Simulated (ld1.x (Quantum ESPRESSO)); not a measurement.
**A TM potential for Sm, from input to tests**

Do these settings give a usable potential? It is generated, then checked for transferability, scattering, ghosts and hardness.

Program: ld1.x (Quantum ESPRESSO) 7.5. Reference atom: PBEsol, scalar-relativistic, spherical and spin-unpolarised. All values are calculated.

## Step 1: The atom and the settings

Typed settings, in words:

```
element                 : samarium (Sm, Z = 62)
type                    : norm-conserving Troullier–Martins (Kleinman–Bylander form)
frozen core             : [Xe]
valence charge          : 8
reference configuration : 4f6 5d0 6s2 6p0
partial waves           : 6s (bound): rc 3.95 bohr; 6p (bound, empty): rc 3.90 bohr; 4f (bound): rc 1.15 bohr; 5d (bound, empty): rc 2.45 bohr
local potential         : the d channel
core correction         : not asked for
```

An earlier all-electron run gives the scale for the radii.

All-electron outer shells of the reference configuration (PBEsol, scalar-relativistic, ld1.x):

| shell | level (eV) | outermost node (bohr) | outermost maximum (bohr) |
| --- | --- | --- | --- |
| 5s | -43.30 | 0.69 | 1.27 |
| 5p | -23.25 | 0.74 | 1.43 |
| 6s | -3.60 | 1.70 | 3.66 |
| 4f | -2.51 | – | 0.61 |
| 5d | -1.70 | 0.84 | 2.17 |
| 6p | -1.19 | 2.06 | 4.94 |

## Step 2: The generation run

Sm.in

```
 &input
   title='Sm', zed=62., rel=1, dft='PBESOL', iswitch=3,
   config='[Xe] 4f6 5d0 6s2 6p0',
   nld=4, rlderiv=4.30, eminld=-2.0, emaxld=5.0, deld=0.02
 /
 &inputp
   pseudotype=2, tm=.true., lloc=2,
   nlcc=.false.,
   file_pseudopw='Sm.UPF', file_wfcaegen='ae.wfc', file_wfcncgen='nc.wfc', file_beta='beta', file_chi='chi'
 /
4
6S  1  0   2.00   0.00  3.95  3.95  0.0
6P  2  1   0.00   0.00  3.90  3.90  0.0
4F  4  3   6.00   0.00  1.15  1.15  0.0
5D  3  2   0.00   0.00  2.45  2.45  0.0
 &test
   configts(1)='4f6 5d0 6s2 6p0'
 /
```

Launch:

```bash
$ ld1.x < Sm.in > Sm.out
```

What the program wrote to Sm.out (without the banner and most projector matrices):

```text
     Program LD1 v.7.5
     --------------------------- All-electron run ----------------------------

     Sm
     scalar relativistic calculation

     atomic number is 62.00
     dft =PBESOL   lsd =0 sic =0 latt =0  beta=0.20 tr2=1.0E-14
     Exchange-correlation= PBESOL
                           (   1   4  10   8   0   0   0)
     mesh =1259 r(mesh) =  99.27220 a.u. xmin = -7.00 dx = 0.01250
     1 Ry =  13.60569312 eV, c = 137.03599908

     n l     nl                  e(Ry)          e(Ha)          e(eV)
     1 0     1S 1( 2.00)     -3429.4609     -1714.7305    -46660.1929
     2 0     2S 1( 2.00)      -560.4290      -280.2145     -7625.0243
     2 1     2P 1( 6.00)      -499.9710      -249.9855     -6802.4517
     3 0     3S 1( 2.00)      -122.7710       -61.3855     -1670.3848
     3 1     3P 1( 6.00)      -103.8747       -51.9373     -1413.2867
     4 0     4S 1( 2.00)       -24.3776       -12.1888      -331.6737
     4 1     4P 1( 6.00)       -18.1675        -9.0837      -247.1809
     3 2     3D 1(10.00)       -78.2849       -39.1424     -1065.1201
     5 0     5S 1( 2.00)        -3.1824        -1.5912       -43.2991
     5 1     5P 1( 6.00)        -1.7085        -0.8543       -23.2454
     4 2     4D 1(10.00)        -9.4584        -4.7292      -128.6883
     4 3     4F 1( 6.00)        -0.1844        -0.0922        -2.5083
     5 2     5D 1( 0.00)        -0.1249        -0.0624        -1.6991
     6 0     6S 1( 2.00)        -0.2646        -0.1323        -3.6004
     6 1     6P 1( 0.00)        -0.0876        -0.0438        -1.1916

     final scf error:  2.8E-15 reached in  29 iterations

     Etot =  -20847.073605 Ry,  -10423.536802 Ha, -283638.885979 eV

     Ekin =   22284.230085 Ry,   11142.115042 Ha,  303192.396016 eV
     Encl =  -50759.764611 Ry,  -25379.882306 Ha, -690621.780299 eV
     Eh   =    8091.569994 Ry,    4045.784997 Ha,  110091.418222 eV
     Exc  =    -463.109072 Ry,    -231.554536 Ha,   -6300.919916 eV

     normalization and overlap integrals

     s(1S/1S) =  1.000000  <r> =   0.0227  <r2> =    0.0007  r(max) =   0.0144
     s(2S/2S) =  1.000000  <r> =   0.0970  <r2> =    0.0111  r(max) =   0.0819
     s(2P/2P) =  1.000000  <r> =   0.0855  <r2> =    0.0089  r(max) =   0.0662
     s(3S/3S) =  1.000000  <r> =   0.2550  <r2> =    0.0743  r(max) =   0.2341
     s(3P/3P) =  1.000000  <r> =   0.2534  <r2> =    0.0744  r(max) =   0.2283
     s(4S/4S) =  1.000000  <r> =   0.5793  <r2> =    0.3787  r(max) =   0.5408
     s(4P/4P) =  1.000000  <r> =   0.6134  <r2> =    0.4280  r(max) =   0.5615
     s(3D/3D) =  1.000000  <r> =   0.2310  <r2> =    0.0628  r(max) =   0.1869
     s(5S/5S) =  1.000000  <r> =   1.4093  <r2> =    2.2363  r(max) =   1.2654
     s(5P/5P) =  1.000000  <r> =   1.6611  <r2> =    3.1422  r(max) =   1.4339
     s(4D/4D) =  1.000000  <r> =   0.6709  <r2> =    0.5225  r(max) =   0.5903
     s(4F/4F) =  1.000000  <r> =   1.0190  <r2> =    1.4706  r(max) =   0.6129
     s(5D/5D) =  1.000000  <r> =   3.3263  <r2> =   13.9297  r(max) =   2.1660
     s(6S/6S) =  1.000000  <r> =   4.2999  <r2> =   20.9977  r(max) =   3.6615
     s(6P/6P) =  1.000000  <r> =   5.9959  <r2> =   41.4113  r(max) =   4.9425

     ------------------------ End of All-electron run ------------------------

     --------------------- Generating NC pseudopotential ---------------------

      Generating local pot.: lloc=2, matching radius rcloc =   2.4500

      Wfc   6S  rcut= 3.947  Using Troullier-Martins method

      Wfc   6P  rcut= 3.947  Using Troullier-Martins method

      Wfc   4F  rcut= 1.159  Using Troullier-Martins method

     ------------------- End of pseudopotential generation -------------------

     [... the all-electron block is printed once more ...]


     Computing logarithmic derivative in   4.28078
     Message from routine run_pseudo:
     Warning: convergence not achieved
     Computing logarithmic derivative in   4.28078
     Computing the partial wave expansion
     R is outside the sphere for l=    0 j= 0.00
     R is outside the sphere for l=    1 j= 0.00
       no projector for channel:   2
     R is outside the sphere for l=    3 j= 0.00

     ---------------------- Testing the pseudopotential ----------------------

     Sm
     scalar relativistic calculation

     atomic number is 62.00   valence charge is  8.00
     dft =PBESOL   lsd =0 sic =0 latt =0  beta=0.20 tr2=1.0E-14
     mesh =1259 r(mesh) =  99.27220 xmin = -7.00 dx = 0.01250

     n l     nl             e AE (Ry)        e PS (Ry)    De AE-PS (Ry)
     4 3     4F   1( 6.00)       -0.18435       -0.18431       -0.00004
     3 2     5D   1( 0.00)       -0.12488       -0.12488       -0.00000
     1 0     6S   1( 2.00)       -0.26463       -0.26463        0.00000
     2 1     6P   1( 0.00)       -0.08758       -0.08758       -0.00000

     eps = 3.2E-10  iter =201

     Etot =  -20847.073605 Ry,  -10423.536802 Ha, -283638.885979 eV
     Etotps =   -39.291971 Ry,     -19.645986 Ha,    -534.594501 eV

     Ekin =     158.696061 Ry,      79.348031 Ha,    2159.169911 eV
     Encl =    -102.690538 Ry,     -51.345269 Ha,   -1397.175944 eV
     Ehrt =      40.196422 Ry,      20.098211 Ha,     546.900182 eV
     Ecxc =      -8.453834 Ry,      -4.226917 Ha,    -115.020270 eV
     Epseu=    -127.040083 Ry,     -63.520041 Ha,   -1728.468381 eV

     ---------------------- End of pseudopotential test ----------------------
```

Run time: 3.6 s. Hardware: 1 thread of Neoverse-V1, shared host. This counts the later configuration tests of the new file too.

Partial waves on a coarse radial grid (AE all-electron, PS pseudo):

| r (bohr) | 6p AE | 6p PS | 6s AE | 6s PS |
| --- | --- | --- | --- | --- |
| 0.198 | -0.0682 | 0.0014 | -0.1028 | 0.0133 |
| 0.395 | 0.0843 | 0.0055 | 0.1322 | 0.0272 |
| 0.593 | 0.0738 | 0.0124 | 0.0760 | 0.0425 |
| 0.790 | -0.0414 | 0.0217 | -0.1172 | 0.0601 |
| 0.988 | -0.1368 | 0.0336 | -0.2323 | 0.0807 |
| 1.185 | -0.1792 | 0.0477 | -0.2401 | 0.1052 |
| 1.383 | -0.1757 | 0.0641 | -0.1735 | 0.1347 |
| 1.580 | -0.1408 | 0.0824 | -0.0697 | 0.1694 |
| 1.778 | -0.0876 | 0.1029 | 0.0461 | 0.2101 |
| 1.975 | -0.0263 | 0.1253 | 0.1568 | 0.2559 |
| 2.173 | 0.0373 | 0.1500 | 0.2555 | 0.3058 |
| 2.370 | 0.0988 | 0.1769 | 0.3379 | 0.3572 |
| 2.568 | 0.1566 | 0.2062 | 0.4044 | 0.4073 |
| 2.765 | 0.2090 | 0.2375 | 0.4554 | 0.4524 |
| 2.963 | 0.2562 | 0.2703 | 0.4933 | 0.4898 |
| 3.160 | 0.2977 | 0.3034 | 0.5194 | 0.5173 |
| 3.358 | 0.3341 | 0.3357 | 0.5356 | 0.5349 |
| 3.555 | 0.3649 | 0.3651 | 0.5433 | 0.5432 |
| 3.753 | 0.3908 | 0.3908 | 0.5439 | 0.5438 |
| 3.950 | 0.4117 | 0.4117 | 0.5383 | 0.5383 |
| 4.148 | 0.4282 | 0.4282 | 0.5279 | 0.5279 |
| 4.345 | 0.4403 | 0.4403 | 0.5134 | 0.5134 |
| 4.542 | 0.4485 | 0.4485 | 0.4958 | 0.4958 |
| 4.740 | 0.4532 | 0.4532 | 0.4757 | 0.4757 |
| 4.938 | 0.4546 | 0.4546 | 0.4539 | 0.4539 |
| 5.135 | 0.4531 | 0.4531 | 0.4309 | 0.4309 |

## Step 3: Transferability test

Sm.test.in

```
 &input
   title='Sm', zed=62., rel=1, dft='PBESOL', iswitch=2,
   config='[Xe] 4f6 5d0 6s2 6p0'
 /
 &test
   file_pseudo='Sm.UPF', nconf=8,
   configts(1)='4f6 5d0 6s2 6p0',
   configts(2)='4f6 5d0 6s1 6p0',
   configts(3)='4f6 5d0 6s0 6p0',
   configts(4)='4f5 5d0 6s0 6p0',
   configts(5)='4f6 5d1 6s1 6p0',
   configts(6)='4f6 5d0 6s1.5 6p0',
   configts(7)='4f4 5d0 6s0 6p0',
   configts(8)='4f5 5d0 6s2 6p0'
 /
```

Launch:

```bash
$ ld1.x < Sm.test.in > Sm.test.out
```

Sm.test.out, the pseudopotential blocks, each with the warnings that came before it:

```text
     Warning: convergence not achieved
     ---------------------- Testing the pseudopotential ----------------------

     Sm
     scalar relativistic calculation

     atomic number is 62.00   valence charge is  8.00
     dft =PBESOL   lsd =0 sic =0 latt =0  beta=0.20 tr2=1.0E-14
     mesh =1259 r(mesh) =  99.27220 xmin = -7.00 dx = 0.01250

     n l     nl             e AE (Ry)        e PS (Ry)    De AE-PS (Ry)
     4 3     4F   1( 6.00)       -0.18435       -0.18431       -0.00004
     3 2     5D   1( 0.00)       -0.12488       -0.12488       -0.00000
     1 0     6S   1( 2.00)       -0.26463       -0.26463        0.00000
     2 1     6P   1( 0.00)       -0.08758       -0.08758       -0.00000

     eps = 4.8E-10  iter =201

     Etot =  -20847.073605 Ry,  -10423.536802 Ha, -283638.885978 eV
     Etotps =   -39.291971 Ry,     -19.645986 Ha,    -534.594501 eV

     Ekin =     158.696061 Ry,      79.348031 Ha,    2159.169911 eV
     Encl =    -102.690538 Ry,     -51.345269 Ha,   -1397.175944 eV
     Ehrt =      40.196422 Ry,      20.098211 Ha,     546.900182 eV
     Ecxc =      -8.453834 Ry,      -4.226917 Ha,    -115.020270 eV
     Epseu=    -127.040083 Ry,     -63.520041 Ha,   -1728.468380 eV

     ---------------------- End of pseudopotential test ----------------------

     Warning: convergence not achieved
     Warning: n=2, l=1 expected 0 nodes, found 1
     ---------------------- Testing the pseudopotential ----------------------

     Sm
     [...]
     n l     nl             e AE (Ry)        e PS (Ry)    De AE-PS (Ry)
     4 3     4F   1( 6.00)       -0.63325       -0.63149       -0.00175
     3 2     5D   1( 0.00)       -0.53032       -0.52718       -0.00314
     1 0     6S   1( 1.00)       -0.61850       -0.61834       -0.00016
     2 1     6P   1( 0.00)       -0.38770       -0.38770        0.00000

     eps = 2.1E-09  iter =201

     Etot =  -20846.635297 Ry,  -10423.317649 Ha, -283632.922500 eV
     Etotps =   -38.853182 Ry,     -19.426591 Ha,    -528.624476 eV
     dEtot_ae =       0.438308 Ry
     dEtot_ps =       0.438789 Ry,   Delta E=      -0.000481 Ry

     [...]
     ---------------------- End of pseudopotential test ----------------------

     Warning: n=1, l=0 expected 0 nodes, found 1
     ---------------------- Testing the pseudopotential ----------------------

     Sm
     [...]
     n l     nl             e AE (Ry)        e PS (Ry)    De AE-PS (Ry)
     4 3     4F   1( 6.00)       -1.15663       -1.14355       -0.01308  !
     3 2     5D   1( 0.00)       -0.99661       -0.96687       -0.02974  !
     1 0     6S   1( 0.00)       -1.00026       -1.00026        0.00000
     2 1     6P   1( 0.00)       -0.70976       -0.70976        0.00000

     eps = 3.9E-15  iter =  7

     Etot =  -20845.827766 Ry,  -10422.913883 Ha, -283621.935472 eV
     Etotps =   -38.059405 Ry,     -19.029702 Ha,    -517.824584 eV
     dEtot_ae =       1.245839 Ry
     dEtot_ps =       1.232566 Ry,   Delta E=       0.013273 Ry

     [...]
     ---------------------- End of pseudopotential test ----------------------

     Warning: n=4, l=3 expected 0 nodes, found 1
     ---------------------- Testing the pseudopotential ----------------------

     Sm
     [...]
     n l     nl             e AE (Ry)        e PS (Ry)    De AE-PS (Ry)
     4 3     4F   1( 5.00)       -2.38652       -2.59342        0.20691  !
     3 2     5D   1( 0.00)       -1.79381       -1.79728        0.00347
     1 0     6S   1( 0.00)       -1.59950       -2.06709        0.46759  !
     2 1     6P   1( 0.00)       -1.22444       -1.22444        0.00000

     eps = 7.2E-15  iter = 12

     Etot =  -20844.072443 Ry,  -10422.036221 Ha, -283598.053092 eV
     Etotps =   -36.220643 Ry,     -18.110322 Ha,    -492.806958 eV
     dEtot_ae =       3.001162 Ry
     dEtot_ps =       3.071328 Ry,   Delta E=      -0.070166 Ry

     [...]
     ---------------------- End of pseudopotential test ----------------------

     Warning: convergence not achieved
     ---------------------- Testing the pseudopotential ----------------------

     Sm
     [...]
     n l     nl             e AE (Ry)        e PS (Ry)    De AE-PS (Ry)
     4 3     4F   1( 6.00)       -0.10958       -0.09775       -0.01184  !
     3 2     5D   1( 1.00)       -0.08346       -0.08644        0.00299
     1 0     6S   1( 1.00)       -0.23776       -0.23758       -0.00018
     2 1     6P   1( 0.00)       -0.07632       -0.07461       -0.00171

     eps = 3.5E-10  iter =201

     Etot =  -20846.925739 Ry,  -10423.462870 Ha, -283636.874165 eV
     Etotps =   -39.145859 Ry,     -19.572929 Ha,    -532.606544 eV
     dEtot_ae =       0.147866 Ry
     dEtot_ps =       0.146112 Ry,   Delta E=       0.001753 Ry

     [...]
     ---------------------- End of pseudopotential test ----------------------

     Warning: convergence not achieved
     ---------------------- Testing the pseudopotential ----------------------

     Sm
     [...]
     n l     nl             e AE (Ry)        e PS (Ry)    De AE-PS (Ry)
     4 3     4F   1( 6.00)       -0.39836       -0.39761       -0.00076
     3 2     5D   1( 0.00)       -0.31873       -0.31785       -0.00088
     1 0     6S   1( 1.50)       -0.43695       -0.43741        0.00046
     2 1     6P   1( 0.00)       -0.23249       -0.23249        0.00000

     eps = 9.1E-11  iter =201

     Etot =  -20846.898767 Ry,  -10423.449384 Ha, -283636.507194 eV
     Etotps =   -39.116942 Ry,     -19.558471 Ha,    -532.213114 eV
     dEtot_ae =       0.174837 Ry
     dEtot_ps =       0.175029 Ry,   Delta E=      -0.000191 Ry

     [...]
     ---------------------- End of pseudopotential test ----------------------

     ---------------------- Testing the pseudopotential ----------------------

     Sm
     [...]
     n l     nl             e AE (Ry)        e PS (Ry)    De AE-PS (Ry)
     4 3     4F   1( 4.00)       -3.81597       -4.32204        0.50607  !
     3 2     5D   1( 0.00)       -2.70422       -2.77653        0.07231  !
     1 0     6S   1( 0.00)       -2.27621       -2.27621        0.00000
     2 1     6P   1( 0.00)       -1.82327       -1.82327        0.00000

     eps = 9.9E-15  iter =  8

     Etot =  -20840.982741 Ry,  -10420.491370 Ha, -283556.015553 eV
     Etotps =   -32.780598 Ry,     -16.390299 Ha,    -446.002762 eV
     dEtot_ae =       6.090864 Ry
     dEtot_ps =       6.511373 Ry,   Delta E=      -0.420509 Ry

     [...]
     ---------------------- End of pseudopotential test ----------------------

     BEWARE! Errors in PS-KS equations
     Warning: n=3, l=2 expected 0 nodes, found 1
     ---------------------- Testing the pseudopotential ----------------------

     Sm
     [...]
     n l     nl             e AE (Ry)        e PS (Ry)    De AE-PS (Ry)
     4 3     4F   1( 5.00)       -1.21578       -1.69294        0.47717  !
     3 2     5D   1( 0.00)       -0.73775       -0.73775        0.00000
     1 0     6S   1( 2.00)       -0.73409       -0.73409        0.00000
     2 1     6P   1( 0.00)       -0.46342       -0.46342        0.00000

     eps = 6.8E-24  iter =  6

     Etot =  -20846.396084 Ry,  -10423.198042 Ha, -283629.667842 eV
     Etotps =    -9.932898 Ry,      -4.966449 Ha,    -135.143964 eV
     dEtot_ae =       0.677521 Ry
     dEtot_ps =      29.359073 Ry,   Delta E=     -28.681552 Ry

     [...]
     ---------------------- End of pseudopotential test ----------------------
```

1 test gave no usable energy difference (4f5 5d0 6s2 6p0).

The tests as a table, with energies relative to 4f6 5d0 6s2 6p0. A star marks tests that logged a warning.

```tsv
valence configuration	charge	ΔE all-electron (eV)	error AE − PS (meV)
4f6 5d0 6s1 6p0 *	+1	5.963	-6.5
4f6 5d0 6s0 6p0 *	+2	16.951	+181
4f5 5d0 6s0 6p0 *	+3	40.833	-955
4f6 5d1 6s1 6p0 *	0	2.012	+24
4f6 5d0 6s1.5 6p0 *	+0.5	2.379	-2.6
4f4 5d0 6s0 6p0	+4	82.870	-5721
```

## Step 4: Does it scatter like the atom?

Taken from the files of the generation run. The phase is arctan(r·u′/u) with u = r·R, unwrapped, with energies in Ry. A pole is an energy at which the radial function vanishes at the test radius. The pseudo phase is shifted by a multiple of π to meet the all-electron one at the reference energy. Levels narrower than the energy grid can be missing from the poles. The last column is the largest difference on the grid between −1 and +1 Ry.

```tsv
channel	radius (bohr)	reference (Ry)	poles AE	poles PS	window around the reference with phases within 0.05 rad (Ry)	largest difference near zero (rad)
s	4.28	-0.26	0.39, 3.65	-1.67, 0.38, 2.71	-1.6 to 1.1	0.020
p	4.28	-0.09	-1.70, 1.03, 4.50	-0.19, 1.08, 3.97	-0.2 to 2.1	3.130
d	4.28	-0.12	0.08, 2.29	0.08, 2.27	below 3.5	0.014
f	4.28	-0.18	-0.17, 1.65, 4.29	-0.17, 1.71, 4.67	below 0.7	0.045
```

Phases (rad) along the scan:

| E (Ry) | p AE | p PS | d AE | d PS |
| --- | --- | --- | --- | --- |
| -2.00 | 1.382 | 1.391 | 1.402 | 1.402 |
| -1.52 | -1.762 | 1.359 | 1.375 | 1.375 |
| -1.04 | -1.828 | 1.303 | 1.328 | 1.328 |
| -0.56 | -1.957 | 1.170 | 1.202 | 1.202 |
| -0.08 | -2.632 | -2.632 | -1.170 | -1.170 |
| 0.40 | -4.403 | -4.376 | -1.816 | -1.817 |
| 0.88 | -4.672 | -4.658 | -2.587 | -2.601 |
| 1.36 | -4.782 | -4.774 | -4.376 | -4.383 |
| 1.84 | -4.900 | -4.905 | -4.622 | -4.626 |
| 2.32 | -5.257 | -5.524 | -4.716 | -4.720 |
| 2.80 | -7.282 | -7.550 | -4.788 | -4.794 |
| 3.28 | -7.681 | -7.758 | -4.891 | -4.908 |
| 3.76 | -7.780 | -7.831 | -5.268 | -5.443 |
| 4.24 | -7.832 | -7.881 | -7.380 | -7.489 |
| 4.72 | -7.871 | -7.933 | -7.700 | -7.725 |

## Step 5: Plane-wave convergence, by spherical Bessel functions

A separate test, outside the generator: the pseudo-atom's Hamiltonian at the reference potential is diagonalised in spherical Bessel functions j_l(qr) that vanish at 20 bohr, with q² up to the cutoff.

All-electron valence levels (Ry): 6s -0.2646, 6p -0.0876, 4f -0.1844, 5d -0.1249. The lowest levels of each channel (Ry) by cutoff; the last column sums, over occupied levels, occupation times the distance from the level at 400 Ry. A positive value at high cutoff is not a bound level.

| cutoff (Ry) | s #1 | s #2 | p #1 | p #2 | f #1 | d #1 | Σ f·Δε (mRy) |
| --- | --- | --- | --- | --- | --- | --- | --- |
| 8 | -1.5663 | -0.2645 | -0.0875 | -0.0372 | 0.0932 | -0.0995 | 1664.8 |
| 18 | -1.6657 | -0.2646 | -0.1818 | -0.0875 | 0.0932 | -0.1248 | 1664.5 |
| 35 | -1.6661 | -0.2646 | -0.1826 | -0.0875 | 0.0932 | -0.1249 | 1664.5 |
| 55 | -1.6661 | -0.2646 | -0.1826 | -0.0875 | 0.0932 | -0.1249 | 1664.5 |
| 90 | -1.6661 | -0.2646 | -0.1826 | -0.0875 | 0.0932 | -0.1249 | 1664.4 |
| 140 | -1.6661 | -0.2646 | -0.1826 | -0.0875 | 0.0929 | -0.1249 | 1662.5 |
| 230 | -1.6661 | -0.2646 | -0.1826 | -0.0875 | -0.1809 | -0.1249 | 19.7 |
| 260 | -1.6661 | -0.2646 | -0.1826 | -0.0875 | -0.1837 | -0.1249 | 2.9 |
| 400 | -1.6661 | -0.2646 | -0.1826 | -0.0875 | -0.1842 | -0.1249 | 0.0 |

The sum stays within 10 mRy from 260 Ry and within 1 mRy only somewhere over 300 Ry. The sum leaves out empty levels, which can need more. Ghost test: ghost states, bound below the all-electron valence or empty levels of the same l: s at -22.7 eV, p at -2.48 eV.

## Step 6: Outcome

| quantity | value |
| --- | --- |
| cutoffs for 10 and 1 mRy, occupied levels | 260 Ry and over 300 Ry |
| bound ghosts | s at -22.67 eV, p at -2.48 eV |
| largest test error (AE − PS) | -5721 meV, for 4f4 5d0 6s0 6p0 (1 test unsolved) |
| largest phase difference near zero energy, channels read | 3.130 rad |

**Reading.** A bound ghost (s, p) makes it unfit for use: electrons can fall into a state that the atom doesn't have. The worst unpolarised test, 4f4 5d0 6s0 6p0, is off by 5721 meV on 82.9 eV; by total energies transferability rates as poor. That test lies far up in energy; among those under 40 eV, nearer to bonding, the largest error is 181 meV. Of the tests 1 gave no usable energy difference, which is a warning in itself. The potential is very hard: the looser tolerance needs 260 Ry. The tighter tolerance needs over 300 Ry, and converged work needs a cutoff nearer that. The slowest occupied level is 4f: taken alone it needs 260 Ry to come within 1 mRy, against 8 Ry for 6s. Of the channels read, p scatters worst near zero energy, by up to 3.13 rad. A step near π is an extra or missing state, not a misfit of shape. The pseudo curves have poles with no partner nearby in the atom's: s at -1.67 Ry, p at -0.19 Ry.
